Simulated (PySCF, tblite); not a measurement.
# C5H7CdN2+, a cluster of ions: infrared bands, interaction energy, NMR shifts and core binding energies, part 4 of 4

tblite 0.8.0 and PySCF 2.14.0. Atoms count from 0, parts from 1.

## (10) What came out

The summary covers parts 1 to 4.

```
                                                    quantity                                                         value
                                   binding energy (GFN2-xTB)  -801.6 kcal/mol (rough: tight binding is poor for bare ions)
                   strongest single infrared mode (GFN2-xTB)                                                     1306 cm⁻¹
                                                 point group                                                            C1
                        rotational constants (main isotopes)                                          2.11, 0.87, 0.64 GHz
    interaction energy, counterpoise (PBE0-D3(BJ)/def2-SVPD)                                               -387.7 kcal/mol
                                         superposition error                                                 2.21 kcal/mol
                           binding energy (with deformation)                                               -381.1 kcal/mol
             ΔG of binding, 298 K, 1 atm (xTB thermal terms)                                               -373.2 kcal/mol
             13C shifts against TMS (PBE0/def2-SVP+pcSseg-1)                           171.9, 156.6, 138.3, 22.2, 13.2 ppm
              1H shifts against TMS (PBE0/def2-SVP+pcSseg-1)                  8.51, 7.96, 3.37, 2.89, 1.87, 1.21, 1.01 ppm
             15N shifts against NH3 (PBE0/def2-SVP+pcSseg-1)                                              350.1, 336.2 ppm
                             largest proton shift on binding                                                H12, +2.47 ppm
C1s binding energies, SCAN/pcX-2 (standing for 2 of 5 atoms)                                       C2 295.34, C4 295.31 eV
                            N1s binding energies, SCAN/pcX-2                                       N5 409.61, N6 409.49 eV
 range of the interaction energy over the runs of this table                                     -391.5 to -387.7 kcal/mol
```

**Reading.** In the structure that the search hands on, at its xTB geometry, the leading contact, judged by the atoms' radii, is N6···Cd14 (bond, 2.09 Å). A later relaxation moves these distances. No mode is imaginary at GFN2-xTB; the softest lies at 87 cm⁻¹. The optimisation took 16 steps and gained 0.382 eV; among the close pairs (by a distance rule), N5–Cd14 changed most, from 2.987 to 2.188 Å. The attractive terms split as electrostatic 67 %, orbital 33 %, dispersion 0 %, against 76.69 kcal/mol of Pauli repulsion. With harmonic xTB thermal terms the free energy of binding in the gas phase is about -373.2 kcal/mol; soft modes make that rough. The reference is the separated ions, which need not be the lowest way to part; the binding energy is no measure of stability. Tight binding gave -801.6 kcal/mol, far from this level. On binding (GIAO PBE0/pcSseg-1 Cd:def2-SVP NMR shielding, core potentials from Rb on, gas phase), H12 moves most among the protons, 2.47 ppm downfield. The C1s levels computed lie within 0.03 eV of one another, too close to rank. Only 2 of the 5 C atoms are covered by sound results. The interaction energy runs from -391.5 (TPSSh-D3(BJ)/def2-SVPD) to -387.7 kcal/mol (PBE0-D3(BJ)/def2-SVPD). Outside the core-level steps, atoms from Rb on carry core potentials, lighter ones are non-relativistic, and spin-orbit coupling is left out. Spin-orbit coupling is left out, which matters for shieldings and couplings at and beside the heavy atoms.

Run times (inputs of 15 atoms), wall time on one thread of Intel Xeon 6975P-C: PBE0/pcSseg-1 Cd:def2-SVP NMR shielding in PySCF, 40 s; PBE0-D3(BJ)/def2-SVP geometry optimisation in PySCF, 4.8 min. The hosts were shared, so the times are rough.
